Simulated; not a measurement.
# YTe (element-swapped structure): how the settings move a relaxation, part 2 of 3

How sensitive is a relaxation of YTe (element-swapped structure) to its settings? A reference run comes first, then four runs with altered input.

Reference level DFT PBE, plane waves, PAW, scalar-relativistic, no spin polarisation. Earlier steps stand in the parts before.

**4. A run with other settings**

Contents of input.yaml:

```yaml
crystal:
  lattice:
    - [3.986392, 0.0, 0.0]
    - [0.0, 3.986392, 0.0]
    - [0.0, 0.0, 3.986392]
  atoms:
    - { symbol: Te, position: [0.0, 0.0, 0.0] }
    - { symbol: "Y", position: [0.5, 0.5, 0.5] }
  symmetry: { tolerance: 0.0003 }
kpoints:
  mp_grid: { grid: [5, 5, 5], shift: [0, 0, 0] }
magnetization:
  spin_polarized: false
scf:
  occupations: { method: fermi_dirac, width: 0.0367 }
hamiltonian:
  pseudopotentials: { kind: paw }
  xc: pbe
  dispersion: d3bjatm
basis:
  ecutwfc: "200 eV"
output:
  forces: true
  stress: true
  eigenvalues: true
relax:
  max_steps: 40
  cell: {}
```

Launch:

```
dft run input.yaml --threads 1 --pin off --max-ram 2560MiB --backend cpu --events-out ev --progress --plain --runs-dir out
```

Standard output:

```text
Warning: basis.ecutwfc = 200 eV is below the records' recommended 420 eV, and the density's cutoff is lower with it unless basis.ecutrho_ratio is high enough to keep the records' density cutoff: compare with a run at a higher cutoff
Warning: RAYON_NUM_THREADS=1 ignored (pool sized by the plan → 1); use --threads N
The last accepted step is kept in <dir> (removed where the run ends without a failure and the disk answers)
Engine: dft, x86_64-unknown-linux-gnu
Pseudopotentials: kind: paw
Pseudopotential: Te, paw, valence charge 16, recommended cutoff 420 eV (normal), Te.paw
Pseudopotential: Y, paw, valence charge 11, recommended cutoff 420 eV (normal), Y.paw
Functional definition: PBE
  parameter kappa = 0.804
  parameter beta = 0.06672455060314922
  exchange = pbe_x(kappa = kappa, mu = beta*pi^2/3)
  correlation = pbe_c(beta = beta)
Crystal: 2 atoms, lattice volume = 63.349 Å³
Basis set: ecut = 200 eV, 437 PW (Γ), exchange–correlation on 40×40×40 points (8 copies of the dense FFT grid, shifted against one another)
Bands: 18, of which v1, the nominal top of the filled ones, is band 14 counted from 1 (13 counted from 0)
Symmetry: 48 space group operations
Space group: Pm-3m (ITA 221), of the structure as read, at distance tolerance 1.2e-3 Å
k-points: 10 of 125
Non-local potential: Te, projectors of the file, l = 0: 2, l = 1: 2, l = 2: 2, l = 3: 2
Non-local potential: Y, projectors of the file, l = 0: 3, l = 1: 2, l = 2: 2, l = 3: 1
PAW form: soft (Blöchl's): semilocal exchange-correlation on the pseudo side does not see the compensation charge
PAW one-centre angular grid: Te, 590 points (default); XC on 64 Gauss nodes
PAW one-centre angular grid: Y, 590 points (default); XC on 64 Gauss nodes
Initial density: superposition of atomic densities (neutral atoms: chi_scale 0, normalization atom), corrected by the library's trained network
Initial wavefunctions: pseudopotential atomic-orbital guess
Functional: x = pbe(κ = 0.804, μ = 0.2195149727645171), c = pbe(β = 0.06672455060314922)
SCF iter   1: F=—  HF=-10823.895541 eV  |F-HF|=—  |Δ(HF+E_count)|=         —  Δρ=3.94e-2  dr2=4.66e-1  ethr=1.77e-3  ⟨swp⟩=5.2  Hψ=752  notcnv=0
preconditioner: auto → Resta (q_TF=auto, 2.367 Å⁻¹)  ε∞=5.2  [insulator: Δε(μ)=0.084 eV  Ē_g=6.839 eV  σ=0.037 eV  W_gap=0.52  n_scr=18 (ndim 8)  ℏωp=14.0 eV  f_vac=0.000  D(μ)=3.86/eV (n_scr^D=32)  ε∞_Penn≈5.2]
SCF iter   2: F=—  HF=-10823.388442 eV  |F-HF|=—  |Δ(HF+E_count)|=   5.07e-1  Δρ=1.74e-2  dr2=8.13e-2  ethr=1.73e-3  ⟨swp⟩=2.0  Hψ=430  notcnv=0
SCF iter   3: F=—  HF=-10823.325213 eV  |F-HF|=—  |Δ(HF+E_count)|=   6.32e-2  Δρ=2.81e-3  dr2=2.32e-3  ethr=3.01e-4  ⟨swp⟩=2.0  Hψ=350  notcnv=0
SCF iter   4: F=—  HF=-10823.325398 eV  |F-HF|=—  |Δ(HF+E_count)|=   1.85e-4  Δρ=4.56e-4  dr2=7.41e-5  ethr=8.60e-6  ⟨swp⟩=2.1  Hψ=217  notcnv=0
SCF iter   5: F=—  HF=-10823.325619 eV  |F-HF|=—  |Δ(HF+E_count)|=   2.21e-4  Δρ=6.21e-5  dr2=1.38e-6  ethr=2.74e-7  ⟨swp⟩=2.0  Hψ=248  notcnv=0
SCF iter   6: F=-10823.325621 eV  HF=-10823.325621 eV  |F-HF|=1.37e-8  |Δ(HF+E_count)|=   1.66e-6  Δρ=1.06e-5  dr2=7.77e-8  ethr=3.70e-10  ⟨swp⟩=5.0  Hψ=745  notcnv=0
SCF 1 converged in 6 iterations: F = -10823.325621 eV  dr2 = 7.77e-8
relax step   1: F+E_penalty+E_count = -10823.32562111 eV  Δ(F+E_penalty+E_count) = +0.000e0 eV  max|allowed force component| = 4.615e-29 eV/Å  Δτ_max = 0.0000 Å  P = -9.421 GPa  Ω = 63.349 Å³  (6 SCF iters, dr2 threshold 1.00e-7 eV, accepted)
[... from here on, the SCF cycles and remarks between the steps are left out ...]
relax step   2: F+E_penalty+E_count = -10828.47705651 eV  Δ(F+E_penalty+E_count) = -5.151e0 eV  max|allowed force component| = 1.262e-29 eV/Å  Δτ_max = 0.0000 Å  P = +63.963 GPa  Ω = 54.529 Å³  energy of the carried Pulay correction = +6.659e0 eV  (6 SCF iters, dr2 threshold 2.00e-7 eV, rejected (line search))
relax step   3: F+E_penalty+E_count = -10824.27181898 eV  Δ(F+E_penalty+E_count) = -9.462e-1 eV  max|allowed force component| = 2.843e-30 eV/Å  Δτ_max = 0.0000 Å  P = +1.375 GPa  Ω = 62.061 Å³  energy of the carried Pulay correction = +9.139e-1 eV  (8 SCF iters, accepted)
relax step   4: F+E_penalty+E_count = -10824.15719887 eV  Δ(F+E_penalty+E_count) = +1.146e-1 eV  max|allowed force component| = 3.681e-30 eV/Å  Δτ_max = 0.0000 Å  P = +0.026 GPa  Ω = 62.222 Å³  energy of the carried Pulay correction = +7.985e-1 eV  (3 SCF iters, dr2 threshold 2.00e-7 eV, accepted)
relax step   5: F+E_penalty+E_count = -10823.48929270 eV  Δ(F+E_penalty+E_count) = +6.679e-1 eV  max|allowed force component| = 3.205e-30 eV/Å  Δτ_max = 0.0000 Å  P = -8.848 GPa  Ω = 62.222 Å³  stress off target by 8.85e0 GPa  SCF on the basis re-selected at this cell (its energy is not comparable with the rows above)  (7 SCF iters)
relax step   6: F+E_penalty+E_count = -10824.26984388 eV  Δ(F+E_penalty+E_count) = -7.806e-1 eV  max|allowed force component| = 2.387e-30 eV/Å  Δτ_max = 0.0000 Å  P = -3.649 GPa  Ω = 61.168 Å³  energy of the carried Pulay correction = +7.395e-1 eV  (5 SCF iters, dr2 threshold 2.00e-7 eV, accepted)
relax step   7: F+E_penalty+E_count = -10824.77516846 eV  Δ(F+E_penalty+E_count) = -5.053e-1 eV  max|allowed force component| = 1.085e-30 eV/Å  Δτ_max = 0.0000 Å  P = -0.175 GPa  Ω = 60.450 Å³  energy of the carried Pulay correction = +1.236e0 eV  (5 SCF iters, dr2 threshold 2.00e-7 eV, accepted)
relax step   8: F+E_penalty+E_count = -10824.79969695 eV  Δ(F+E_penalty+E_count) = -2.453e-2 eV  max|allowed force component| = 2.564e-30 eV/Å  Δτ_max = 0.0000 Å  P = -0.004 GPa  Ω = 60.414 Å³  energy of the carried Pulay correction = +1.261e0 eV  (3 SCF iters, dr2 threshold 7.63e-8 eV, accepted)
relax step   9: F+E_penalty+E_count = -10823.58589259 eV  Δ(F+E_penalty+E_count) = +1.214e0 eV  max|allowed force component| = 1.578e-30 eV/Å  Δτ_max = 0.0000 Å  P = -8.412 GPa  Ω = 60.414 Å³  stress off target by 8.41e0 GPa  SCF on the basis re-selected at this cell (its energy is not comparable with the rows above)  (7 SCF iters)
relax step  10: F+E_penalty+E_count = -10824.86990107 eV  Δ(F+E_penalty+E_count) = -1.284e0 eV  max|allowed force component| = 2.104e-30 eV/Å  Δτ_max = 0.0000 Å  P = +0.622 GPa  Ω = 58.675 Å³  energy of the carried Pulay correction = +1.242e0 eV  (6 SCF iters, dr2 threshold 2.00e-7 eV, accepted)
relax step  11: F+E_penalty+E_count = -10824.78818542 eV  Δ(F+E_penalty+E_count) = +8.172e-2 eV  max|allowed force component| = 1.709e-30 eV/Å  Δτ_max = 0.0000 Å  P = +0.028 GPa  Ω = 58.792 Å³  energy of the carried Pulay correction = +1.160e0 eV  (4 SCF iters, dr2 threshold 2.00e-7 eV, accepted)
relax step  12: F+E_penalty+E_count = -10823.72673624 eV  Δ(F+E_penalty+E_count) = +1.061e0 eV  max|allowed force component| = 3.254e-30 eV/Å  Δτ_max = 0.0000 Å  P = -7.087 GPa  Ω = 58.792 Å³  stress off target by 7.09e0 GPa  SCF on the basis re-selected at this cell (its energy is not comparable with the rows above)  (8 SCF iters)
relax step  13: F+E_penalty+E_count = -10824.77152061 eV  Δ(F+E_penalty+E_count) = -1.045e0 eV  max|allowed force component| = 8.415e-30 eV/Å  Δτ_max = 0.0000 Å  P = +0.535 GPa  Ω = 57.404 Å³  energy of the carried Pulay correction = +1.017e0 eV  (5 SCF iters, dr2 threshold 2.00e-7 eV, accepted)
relax step  14: F+E_penalty+E_count = -10824.70278617 eV  Δ(F+E_penalty+E_count) = +6.873e-2 eV  max|allowed force component| = 2.794e-31 eV/Å  Δτ_max = 0.0000 Å  P = +0.020 GPa  Ω = 57.500 Å³  energy of the carried Pulay correction = +9.477e-1 eV  (4 SCF iters, dr2 threshold 2.00e-7 eV, accepted)
relax step  15: F+E_penalty+E_count = -10823.85444467 eV  Δ(F+E_penalty+E_count) = +8.483e-1 eV  max|allowed force component| = 1.290e-30 eV/Å  Δτ_max = 0.0000 Å  P = -5.919 GPa  Ω = 57.500 Å³  stress off target by 5.92e0 GPa  SCF on the basis re-selected at this cell (its energy is not comparable with the rows above)  (7 SCF iters)
relax step  16: F+E_penalty+E_count = -10824.67577986 eV  Δ(F+E_penalty+E_count) = -8.213e-1 eV  max|allowed force component| = 5.588e-31 eV/Å  Δτ_max = 0.0000 Å  P = +0.310 GPa  Ω = 56.424 Å³  energy of the carried Pulay correction = +8.026e-1 eV  (5 SCF iters, dr2 threshold 2.00e-7 eV, accepted)
relax step  17: F+E_penalty+E_count = -10824.63839958 eV  Δ(F+E_penalty+E_count) = +3.738e-2 eV  max|allowed force component| = 7.987e-30 eV/Å  Δτ_max = 0.0000 Å  P = +0.022 GPa  Ω = 56.475 Å³  energy of the carried Pulay correction = +7.652e-1 eV  (3 SCF iters, dr2 threshold 2.00e-7 eV, accepted)
relax step  18: F+E_penalty+E_count = -10823.81381862 eV  Δ(F+E_penalty+E_count) = +8.246e-1 eV  max|allowed force component| = 2.012e-29 eV/Å  Δτ_max = 0.0000 Å  P = -5.396 GPa  Ω = 56.475 Å³  stress off target by 5.40e0 GPa  SCF on the basis re-selected at this cell (its energy is not comparable with the rows above)  (7 SCF iters)
relax step  19: F+E_penalty+E_count = -10824.54892793 eV  Δ(F+E_penalty+E_count) = -7.351e-1 eV  max|allowed force component| = 8.710e-31 eV/Å  Δτ_max = 0.0000 Å  P = +0.444 GPa  Ω = 55.532 Å³  energy of the carried Pulay correction = +7.206e-1 eV  (5 SCF iters, dr2 threshold 2.00e-7 eV, accepted)
relax step  20: F+E_penalty+E_count = -10824.49791712 eV  Δ(F+E_penalty+E_count) = +5.101e-2 eV  max|allowed force component| = 1.249e-30 eV/Å  Δτ_max = 0.0000 Å  P = +0.031 GPa  Ω = 55.600 Å³  energy of the carried Pulay correction = +6.695e-1 eV  (4 SCF iters, dr2 threshold 2.00e-7 eV, accepted)
relax step  21: F+E_penalty+E_count = -10823.62345203 eV  Δ(F+E_penalty+E_count) = +8.745e-1 eV  max|allowed force component| = 8.793e-31 eV/Å  Δτ_max = 0.0000 Å  P = -4.352 GPa  Ω = 55.600 Å³  stress off target by 4.35e0 GPa  SCF on the basis re-selected at this cell (its energy is not comparable with the rows above)  (8 SCF iters)
relax step  22: F+E_penalty+E_count = -10824.19630901 eV  Δ(F+E_penalty+E_count) = -5.729e-1 eV  max|allowed force component| = 4.865e-30 eV/Å  Δτ_max = 0.0000 Å  P = +0.078 GPa  Ω = 54.892 Å³  energy of the carried Pulay correction = +5.634e-1 eV  (5 SCF iters, dr2 threshold 2.00e-7 eV, accepted)
relax step  23: F+E_penalty+E_count = -10824.18659828 eV  Δ(F+E_penalty+E_count) = +9.711e-3 eV  max|allowed force component| = 1.906e-30 eV/Å  Δτ_max = 0.0000 Å  P = +0.002 GPa  Ω = 54.904 Å³  energy of the carried Pulay correction = +5.537e-1 eV  (3 SCF iters, dr2 threshold 1.52e-8 eV, accepted)
relax step  24: F+E_penalty+E_count = -10823.60578554 eV  Δ(F+E_penalty+E_count) = +5.808e-1 eV  max|allowed force component| = 1.956e-30 eV/Å  Δτ_max = 0.0000 Å  P = -3.754 GPa  Ω = 54.904 Å³  stress off target by 3.75e0 GPa  SCF on the basis re-selected at this cell (its energy is not comparable with the rows above)  (7 SCF iters)
relax step  25: F+E_penalty+E_count = -10824.11380743 eV  Δ(F+E_penalty+E_count) = -5.080e-1 eV  max|allowed force component| = 2.350e-30 eV/Å  Δτ_max = 0.0000 Å  P = +0.329 GPa  Ω = 54.285 Å³  energy of the carried Pulay correction = +5.014e-1 eV  (5 SCF iters, dr2 threshold 2.00e-7 eV, accepted)
relax step  26: F+E_penalty+E_count = -10824.07545327 eV  Δ(F+E_penalty+E_count) = +3.835e-2 eV  max|allowed force component| = 9.466e-30 eV/Å  Δτ_max = 0.0000 Å  P = +0.017 GPa  Ω = 54.333 Å³  energy of the carried Pulay correction = +4.630e-1 eV  (3 SCF iters, dr2 threshold 2.00e-7 eV, accepted)
relax step  27: F+E_penalty+E_count = -10823.71216817 eV  Δ(F+E_penalty+E_count) = +3.633e-1 eV  max|allowed force component| = 1.920e-29 eV/Å  Δτ_max = 0.0000 Å  P = -2.326 GPa  Ω = 54.333 Å³  stress off target by 2.33e0 GPa  SCF on the basis re-selected at this cell (its energy is not comparable with the rows above)  (7 SCF iters)
relax step  28: F+E_penalty+E_count = -10824.00537502 eV  Δ(F+E_penalty+E_count) = -2.932e-1 eV  max|allowed force component| = 9.861e-31 eV/Å  Δτ_max = 0.0000 Å  P = +0.078 GPa  Ω = 53.977 Å³  energy of the carried Pulay correction = +2.907e-1 eV  (4 SCF iters, dr2 threshold 2.00e-7 eV, accepted)
relax step  29: F+E_penalty+E_count = -10823.99604598 eV  Δ(F+E_penalty+E_count) = +9.329e-3 eV  max|allowed force component| = 1.275e-29 eV/Å  Δτ_max = 0.0000 Å  P = +0.000 GPa  Ω = 53.989 Å³  energy of the carried Pulay correction = +2.814e-1 eV  (3 SCF iters, dr2 threshold 1.52e-8 eV, accepted)
relax step  30: F+E_penalty+E_count = -10823.87907101 eV  Δ(F+E_penalty+E_count) = +1.170e-1 eV  max|allowed force component| = 1.012e-29 eV/Å  Δτ_max = 0.0000 Å  P = -2.122 GPa  Ω = 53.989 Å³  stress off target by 2.12e0 GPa  SCF on the basis re-selected at this cell (its energy is not comparable with the rows above)  (7 SCF iters)
relax step  31: F+E_penalty+E_count = -10824.13367248 eV  Δ(F+E_penalty+E_count) = -2.546e-1 eV  max|allowed force component| = 4.602e-31 eV/Å  Δτ_max = 0.0000 Å  P = +0.015 GPa  Ω = 53.676 Å³  energy of the carried Pulay correction = +2.525e-1 eV  (4 SCF iters, dr2 threshold 2.00e-7 eV, accepted)
relax step  32: F+E_penalty+E_count = -10823.89440247 eV  Δ(F+E_penalty+E_count) = +2.393e-1 eV  max|allowed force component| = 4.273e-31 eV/Å  Δτ_max = 0.0000 Å  P = -1.913 GPa  Ω = 53.676 Å³  stress off target by 1.91e0 GPa  SCF on the basis re-selected at this cell (its energy is not comparable with the rows above)  (7 SCF iters)
relax step  33: F+E_penalty+E_count = -10824.12130199 eV  Δ(F+E_penalty+E_count) = -2.269e-1 eV  max|allowed force component| = 9.203e-31 eV/Å  Δτ_max = 0.0000 Å  P = +0.014 GPa  Ω = 53.398 Å³  energy of the carried Pulay correction = +2.253e-1 eV  (4 SCF iters, dr2 threshold 2.00e-7 eV, accepted)
relax step  34: F+E_penalty+E_count = -10823.90593511 eV  Δ(F+E_penalty+E_count) = +2.154e-1 eV  max|allowed force component| = 1.052e-30 eV/Å  Δτ_max = 0.0000 Å  P = -1.255 GPa  Ω = 53.398 Å³  stress off target by 1.25e0 GPa  SCF on the basis re-selected at this cell (its energy is not comparable with the rows above)  (7 SCF iters)
relax step  35: F+E_penalty+E_count = -10824.05357508 eV  Δ(F+E_penalty+E_count) = -1.476e-1 eV  max|allowed force component| = 1.611e-30 eV/Å  Δτ_max = 0.0000 Å  P = +0.027 GPa  Ω = 53.219 Å³  energy of the carried Pulay correction = +1.470e-1 eV  (4 SCF iters, dr2 threshold 2.00e-7 eV, accepted)
relax step  36: F+E_penalty+E_count = -10824.05357508 eV  Δ(F+E_penalty+E_count) = -4.356e-9 eV  max|allowed force component| = 1.298e-30 eV/Å  Δτ_max = 0.0000 Å  P = -1.316 GPa  Ω = 53.219 Å³  stress off target by 1.32e0 GPa  SCF on the basis re-selected at this cell (its energy is not comparable with the rows above)  (5 SCF iters)
relax step  37: F+E_penalty+E_count = -10824.19884126 eV  Δ(F+E_penalty+E_count) = -1.453e-1 eV  max|allowed force component| = 3.829e-30 eV/Å  Δτ_max = 0.0000 Å  P = +0.863 GPa  Ω = 53.040 Å³  energy of the carried Pulay correction = +1.450e-1 eV  (4 SCF iters, dr2 threshold 2.00e-7 eV, accepted)
relax step  38: F+E_penalty+E_count = -10824.14716604 eV  Δ(F+E_penalty+E_count) = +5.168e-2 eV  max|allowed force component| = 1.775e-30 eV/Å  Δτ_max = 0.0000 Å  P = +0.084 GPa  Ω = 53.104 Å³  energy of the carried Pulay correction = +9.315e-2 eV  (4 SCF iters, dr2 threshold 2.00e-7 eV, accepted)
relax step  39: F+E_penalty+E_count = -10824.14157637 eV  Δ(F+E_penalty+E_count) = +5.590e-3 eV  max|allowed force component| = 1.709e-30 eV/Å  Δτ_max = 0.0000 Å  P = +0.000 GPa  Ω = 53.111 Å³  energy of the carried Pulay correction = +8.756e-2 eV  (3 SCF iters, dr2 threshold 1.76e-8 eV, accepted)
relax step  40: F+E_penalty+E_count = -10823.89563464 eV  Δ(F+E_penalty+E_count) = +2.459e-1 eV  max|allowed force component| = 6.311e-30 eV/Å  Δτ_max = 0.0000 Å  P = -0.446 GPa  Ω = 53.111 Å³  stress off target by 4.46e-1 GPa  SCF on the basis re-selected at this cell (its energy is not comparable with the rows above)  (7 SCF iters)
basis re-selected at this cell: Δ(F+E_penalty+E_count) = +2.459e-1 eV, ΔP = -0.446 GPa vs the last step (what re-selecting the basis moved, of the pressure what is left beyond the Pulay correction that the steps carried, after the strain that the cell walked since its last selection, with what the two solves' SCF thresholds leave and, on support functions, any second-order correction that the steps lacked; it is no measure of the basis error at this ecutwfc). This SCF's stress stands 4.46e-1 GPa from its target on what of the cell is left free (relax.cell.stress_tol is 5.00e-2 GPa) and its largest allowed force component is 6.31e-30 eV/Å (relax.f_tol is 1.00e-2 eV/Å): not within both, so this SCF does not close the relaxation
Step failed. What follows is not a result of the run: it is the report of the last solve that finished, which converged after 7 SCF iterations.
Free energy (F): -10823.895635 eV
Harris-Foulkes:  -10823.895635 eV  (|F-HF|=5.46e-12)
Internal energy: -10823.874353 eV  (E = F + TS)
E sigma→0 (E₀):  -10823.884994 eV
Entropy (-TS):   -0.021282 eV (-10.641 meV/atom)
Fermi energy:    12.736487 eV
--- Per-component energies (eV) ---
  E_band       = -314.005108
  E_kinetic    = 511.348927
  E_local      = -1573.870289  (includes V_loc(G=0)·N_el)
  E_nonlocal   = -265.027023
  E_hartree    = 882.294835
  E_xc         = -303.563838
  E_vxc        = -310.917864  (∫ρ·V_xc dr)
  E_paw        = -7484.612263  (= ΣΔE_a)
  E_vpaw       = -440.108892  (= ΣTr[D̂ρ^β])
  E_aug_tail   = -0.019634  (compensation charges beyond the density's cutoff)
  E_ewald      = -2589.523872
  E_disp       = -0.901197  (pairwise vdW)
  E_smearing   = -0.021282  (= −TS)
  E_closure    = -0.000000  (closes the sum)
  Σ components = -10823.895635   (vs F -10823.895635, Δ=0.00e0)
--- Forces (eV/Å), atoms counted from 1 ---
  atom   1  Te     0.00000000     0.00000000    -0.00000000
  atom   2  Y      0.00000000    -0.00000000     0.00000000
  max |Σ_I F_I| component: 1.26e-29 eV/Å
--- Stress (GPa, compression-positive) ---
       -0.445999      -0.000000      -0.000000
       -0.000000      -0.445999      -0.000000
       -0.000000      -0.000000      -0.445999
  P = ⅓ Tr σ = -0.4460 GPa (-4.460 kbar)
--- Band table (eV; the first three rows and the last of 10) ---
  k-point 0: bands = ["-30.7517", "-25.9650", "-25.9650", "-25.7069", "-25.7069", "-25.7069", "-10.5197", "-10.5197", "-10.5197", "-0.2656", "11.3605", "11.3605", "11.3605", "11.7196", "11.7196", "14.4347", "15.8641", "15.8641"]
  k-point 1: bands = ["-30.7482", "-25.9912", "-25.9514", "-25.8996", "-25.8487", "-25.8487", "-10.6057", "-10.5241", "-10.5241", "0.0483", "8.8808", "11.1076", "11.1076", "11.9704", "13.2309", "15.8710", "16.1874", "16.1996"]
  k-point 2: bands = ["-30.7411", "-25.9125", "-25.8931", "-25.8931", "-25.8405", "-25.8138", "-10.7405", "-10.5031", "-10.5031", "0.6723", "6.8391", "10.7722", "10.7722", "12.4857", "15.5157", "16.0265", "17.2942", "17.2942"]
  k-point 9: bands = ["-30.7192", "-25.7931", "-25.7931", "-25.7770", "-25.6883", "-25.6883", "-10.6590", "-10.6502", "-10.6502", "1.6924", "7.9632", "7.9632", "8.3563", "14.1224", "14.6358", "14.6358", "17.7639", "17.7639"]
End of that report.
this run last wrote the structure of step 40 to <dir>
Error: variable-cell relaxation did not converge after 40 `relax_step` rows, as none of its last 13 fresh-basis SCF(s) at a relaxed cell met both thresholds with a finite energy. The last misses `relax.cell.stress_tol`: largest allowed force component 6.31e-30 eV/Å (`relax.f_tol` 1.00e-2 eV/Å), stress off the target on the free part of the cell 4.46e-1 GPa (`relax.cell.stress_tol` 5.00e-2 GPa), F+E_penalty+E_count -10823.89563464 eV. The closest is row 40, whose structure comes with this error. Larger ratio of force or stress to its threshold at each such SCF whose figures are numbers: 176.957, 168.243, 141.734, 118.376, 107.925, 87.043, 75.078, 46.519, 42.439, 38.252, 25.094, 26.317, 8.920. The dense FFT grid had 20×20×20 points at the cell where the steps before the first such SCF started and, at each such SCF in turn, 20×20×20, 20×20×20, 18×18×18, 18×18×18, 18×18×18, 18×18×18, 18×18×18, 18×18×18, 18×18×18, 18×18×18, 18×18×18, 18×18×18, 18×18×18, so 1 of them had another grid than the one listed just before. After the last such SCF `relax.max_steps` ran out. If the threshold ratios fall while the rows' cell is stable, continue in a new run from this error's structure with a larger `relax.max_steps`. Ratios that fall only as the cell collapses won't converge, and for ratios that don't fall see `relax.cell`. Where this run's directory can be resumed (`checkpoint.write`), a resume goes on for up to `relax.max_steps` more
  cell:  # Å, volume = 53.1105 Å³
    - [3.7588945442402046, -6.564712771376178e-32, -3.4346753763418395e-32]
    - [-6.596811603782632e-32, 3.7588945442402046, 9.629649721936178e-35]
    - [-9.639680607063197e-34, 9.629649721936178e-35, 3.7588945442402046]
  atoms:
    - { symbol: Te, position: [-7.980728024167772e-46, 5.000470494747031e-47, 3.644507671800753e-47] }
    - { symbol: Y, position: [0.49999999999999994, 0.49999999999999994, 0.49999999999999994] }
```

Wall time 31 s (1 thread of an x86-64 CPU, shared host); peak memory 0.41 GiB.

(Part 2 of 3 ends here.)
